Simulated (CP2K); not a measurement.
# SiH3O4 (SMILES [O][Si](O)(O)O) at PM3

What is the vertical ionisation energy of SiH3O4 at PM3? 

Program for the calculation: CP2K 2026.2.

4 further runs of the same task are left out: 3 that didn't finish, 1 set aside as unsound or not needed.

### 1 The molecule

The species is SiH3O4 (8 atoms), meant as a doublet with charge 0. SMILES: `[O][Si](O)(O)O`. The shape is that of a PBE0-D4/def2-TZVP optimisation. This is one conformer, not always the lowest.

Bond lengths: O1–Si2 1.656 Å, Si2–O3 1.631 Å, Si2–O4 1.622 Å, Si2–O5 1.624 Å, O3–H6 0.959 Å, O4–H7 0.959 Å, O5–H8 0.958 Å. Angles: O1–Si2–O3 102.2°, O1–Si2–O4 107.0°, O1–Si2–O5 116.5°, O3–Si2–O4 116.6°, O3–Si2–O5 108.2°, O4–Si2–O5 106.6°, Si2–O3–H6 117.6°, Si2–O4–H7 116.9°, Si2–O5–H8 118.2°.

### 2 Energy and gradient at PM3

molecule.xyz reads:

```xyz
8

O     -1.417600     0.247800     1.193000
Si    -0.195800     0.058700     0.091000
O      1.117100    -0.067300     1.049800
O     -0.249900     1.339100    -0.902700
O     -0.266300    -1.263500    -0.849700
H      1.271400     0.633000     1.686700
H     -0.094000     1.173100    -1.833800
H     -0.165000    -2.120800    -0.434300
```

gas.inp reads:

```
&GLOBAL
    PROJECT gas
    RUN_TYPE ENERGY_FORCE
    PRINT_LEVEL MEDIUM
&END GLOBAL

&FORCE_EVAL
    METHOD QS
    &DFT
        CHARGE 0
        MULTIPLICITY 2
        SPIN_POLARIZED T
        &QS
            METHOD PM3
            EPS_DEFAULT 1.0E-10
            &SE
                &COULOMB
                    CUTOFF [angstrom] 50
                    RC_RANGE [angstrom] 0
                &END COULOMB
                &EXCHANGE
                    CUTOFF [angstrom] 50
                    RC_RANGE [angstrom] 0
                &END EXCHANGE
            &END SE
        &END QS
        # no periodic images
        &POISSON
            PERIODIC NONE
            POISSON_SOLVER ANALYTIC
        &END POISSON
        &SCF
            SCF_GUESS ATOMIC
            EPS_SCF 1.0E-06
            MAX_SCF 150
            ADDED_MOS 4
            &DIAGONALIZATION
                ALGORITHM STANDARD
            &END DIAGONALIZATION
            &MIXING
                METHOD DIRECT_P_MIXING
                ALPHA 0.4
            &END MIXING
        &END SCF
        &PRINT
            &MOMENTS
                PERIODIC F
                REFERENCE COM
                MAX_MOMENT 1
            &END MOMENTS
            &MO ON
                ENERGIES T
                OCCUPATION_NUMBERS T
                NDIGITS 6
                &EACH
                    QS_SCF 0
                &END EACH
                ADD_LAST NUMERIC
            &END MO
            &HIRSHFELD OFF
            &END HIRSHFELD
        &END PRINT
    &END DFT
    &SUBSYS
        # box in angstrom
        &CELL
            ABC [angstrom] 12.7 13.5 13.5
            PERIODIC NONE
        &END CELL
        &TOPOLOGY
            COORD_FILE_NAME molecule.xyz
            COORD_FILE_FORMAT XYZ
            &CENTER_COORDINATES
            &END CENTER_COORDINATES
        &END TOPOLOGY
    &END SUBSYS
    # extra output
    &PRINT
        &FORCES ON
        &END FORCES
    &END PRINT
&END FORCE_EVAL
```

Launch:

```bash
$ OMP_NUM_THREADS=1 cp2k.psmp -i gas.inp > gas.out 2>&1
```

Standard output:

```text
CP2K| version string:                                       CP2K version 2026.2
[...]
 GLOBAL| Method name                                                        CP2K
[...]
 GLOBAL| Run type                                                   ENERGY_FORCE
[...]
                             - Atoms:                                          8
[...]
                             - Spherical basis functions:                     23
[...]
 Number of electrons:                                                         16
[...]
     1 P_Mix/Diag. 0.40E+00    0.0     0.37792620       -41.6198541694 -4.16E+01
[...]
    36 DIIS/Diag.  0.19E-06    0.0     0.00000100       -47.6736823566  4.41E-12
  *** SCF run converged in    36 steps ***
  Core-core repulsion energy [eV]:                           2201.84085195136322
  Core Hamiltonian energy [eV]:                             -2162.04266184747576
  Two-electron integral energy [eV]:                        -2674.13012112706429
  Electronic energy [eV]:                                   -3499.10772241100767
  Total energy [eV]:                                        -1297.26687045964468
  Atomic reference energy [eV]:                              1286.18619694538825
  Heat of formation [kcal/mol]:                              -255.52642183047803
[...]
 SE_DIPOLE| Moment [Debye]         -0.96740913       0.47246058       0.38962621
 SE_DIPOLE| Derivative [a.u.]       0.00000000       0.00000000       0.00000000
 ENERGY| Total FORCE_EVAL ( QS ) energy [hartree]            -47.673682356550643
 FORCES| Atomic forces [hartree/bohr]
 FORCES|   Atom     x               y               z               |f|
 FORCES|      1 -1.67141621E-02  1.06928331E-03  1.03980884E-02   1.97136202E-02
 FORCES|      2 -1.78486666E-02  2.15618039E-03  1.82719021E-02   2.56336970E-02
 FORCES|      3  3.63807655E-02  9.45057419E-03  3.16076861E-02   4.91112947E-02
 FORCES|      4  2.83236370E-03  3.07456177E-02 -3.98925328E-02   5.04453117E-02
 FORCES|      5 -9.68679695E-04 -4.73012017E-02 -1.52515703E-02   4.97086755E-02
 FORCES|      6  1.88549494E-04 -1.09280537E-02 -8.57320281E-03   1.38909220E-02
 FORCES|      7 -2.48293166E-03  4.68129982E-03  1.14653143E-02   1.26306353E-02
 FORCES|      8 -1.38723859E-03  1.01263000E-02 -8.02568483E-03   1.29953068E-02
 FORCES| Sum    -3.64291930E-16 -7.84095011E-16  1.15879528E-15
 FORCES| Total atomic force                                       1.44579393E-15
[...]
```

Run time: 0.57 s. Hardware: 1 thread of Arm Neoverse N1, shared host; peak memory 0.14 GiB.

### 3 The singlet cation at the same level

molecule.xyz is that of step 2.

calc.inp reads:

```
&GLOBAL
 PROJECT_NAME calc
 RUN_TYPE ENERGY_FORCE
 PRINT_LEVEL MEDIUM
&END GLOBAL

&FORCE_EVAL
 METHOD QUICKSTEP
 &DFT
  CHARGE 1
  &QS
   METHOD PM3
   EPS_DEFAULT 1.0E-10
   &SE
    &COULOMB
     CUTOFF [angstrom] 50
     RC_RANGE [angstrom] 0
    &END COULOMB
    &EXCHANGE
     CUTOFF [angstrom] 50
     RC_RANGE [angstrom] 0
    &END EXCHANGE
   &END SE
  &END QS
  &POISSON
   PERIODIC NONE
   POISSON_SOLVER ANALYTIC
  &END POISSON
  &SCF
   SCF_GUESS ATOMIC
   EPS_SCF 1.0E-06
   MAX_SCF 150
   &DIAGONALIZATION
    ALGORITHM STANDARD
   &END DIAGONALIZATION
   &MIXING
    METHOD DIRECT_P_MIXING
    ALPHA 0.4
   &END MIXING
  &END SCF
  &PRINT
   &MOMENTS
    PERIODIC F
    REFERENCE COM
    MAX_MOMENT 1
   &END MOMENTS
   &MO ON
    ENERGIES T
    OCCUPATION_NUMBERS T
    NDIGITS 6
    &EACH
     QS_SCF 0
    &END EACH
    ADD_LAST NUMERIC
   &END MO
   &HIRSHFELD OFF
   &END HIRSHFELD
  &END PRINT
 &END DFT
 &SUBSYS
  &CELL
   ABC 12.7 13.5 13.5
   PERIODIC NONE
  &END CELL
  &TOPOLOGY
   COORD_FILE_NAME molecule.xyz
   COORD_FILE_FORMAT XYZ
   &CENTER_COORDINATES
   &END CENTER_COORDINATES
  &END TOPOLOGY
 &END SUBSYS
 &PRINT
  &FORCES ON
  &END FORCES
 &END PRINT
&END FORCE_EVAL
```

Launch:

```bash
$ OMP_NUM_THREADS=1 cp2k.psmp calc.inp > calc.out
```

Standard output:

```text
CP2K| version string:                                       CP2K version 2026.2
[...]
 GLOBAL| Method name                                                        CP2K
[...]
 GLOBAL| Run type                                                   ENERGY_FORCE
[...]
                             - Atoms:                                          8
[...]
                             - Spherical basis functions:                     23
[...]
 Number of electrons:                                                         30
[...]
     1 P_Mix/Diag. 0.40E+00    0.0     0.73934382       -41.0420659772 -4.10E+01
[...]
    61 DIIS/Diag.  0.76E-06    0.0     0.00000072       -47.2472571410 -7.06E-12
  *** SCF run converged in    61 steps ***
  Core-core repulsion energy [eV]:                           2201.84085195136322
  Core Hamiltonian energy [eV]:                             -2107.48381393338741
  Two-electron integral energy [eV]:                        -2760.04057650179811
  Electronic energy [eV]:                                   -3487.50410218428624
  Total energy [eV]:                                        -1285.66325023292302
  Atomic reference energy [eV]:                              1286.18619694538825
  Heat of formation [kcal/mol]:                                12.05943863180512
[...]
 SE_DIPOLE| Moment [Debye]          0.96237248      -0.05167410      -2.31819254
 SE_DIPOLE| Derivative [a.u.]       0.00000000       0.00000000       0.00000000
 ENERGY| Total FORCE_EVAL ( QS ) energy [hartree]            -47.247257140992396
 FORCES| Atomic forces [hartree/bohr]
 FORCES|   Atom     x               y               z               |f|
 FORCES|      1 -1.44592668E-02  2.34422706E-03  2.23500272E-02   2.67224533E-02
 FORCES|      2  6.85548950E-03 -8.79627665E-03 -3.15916988E-02   3.35023529E-02
 FORCES|      3  7.38925916E-03  1.57532080E-02  3.65479409E-02   4.04785956E-02
 FORCES|      4 -2.81788369E-04  2.05292183E-02 -2.27591228E-02   3.06513601E-02
 FORCES|      5 -5.41235437E-03 -3.19339350E-02  4.93292801E-03   3.27628382E-02
 FORCES|      6  9.21789047E-03 -9.08881191E-03 -3.39235624E-03   1.33822303E-02
 FORCES|      7 -2.78725395E-03  6.86885059E-03  6.69526723E-03   9.98881856E-03
 FORCES|      8 -5.21975654E-04  4.32351963E-03 -1.27829855E-02   1.35044437E-02
 FORCES| Sum    -6.24500451E-16  1.87350135E-16  2.77555756E-16
 FORCES| Total atomic force                                       7.08617023E-16
[...]
```

Wall time 0.56 s (1 thread of Arm Neoverse N1, shared host); peak memory 0.13 GiB.

### 4 What came out

Level: PM3.

```
                                                 quantity            value
                             doublet SiH3O4: total energy     -47.67368 Eh
                            doublet SiH3O4: dipole moment           1.14 D
       doublet SiH3O4: HOMO energy (highest over α and β)        -10.71 eV
        doublet SiH3O4: LUMO energy (lowest over α and β)         -0.48 eV
doublet SiH3O4: heat of formation at this unrelaxed shape  -255.5 kcal/mol
                 doublet SiH3O4: largest force on an atom       2.594 eV/Å
                             singlet cation: total energy     -47.24726 Eh
                              singlet cation: HOMO energy        -16.74 eV
singlet cation: heat of formation at this unrelaxed shape    12.1 kcal/mol
                 singlet cation: largest force on an atom       2.081 eV/Å
       vertical ionisation energy (to the singlet cation)        11.604 eV
```

In words: Removing an electron at fixed nuclei costs 11.60 eV (268 kcal/mol). The largest force (doublet SiH3O4) is 2.59 eV/Å: the shape isn't a stationary point for this species at this level. Only the singlet of the ionised species was computed; a triplet could lie lower.
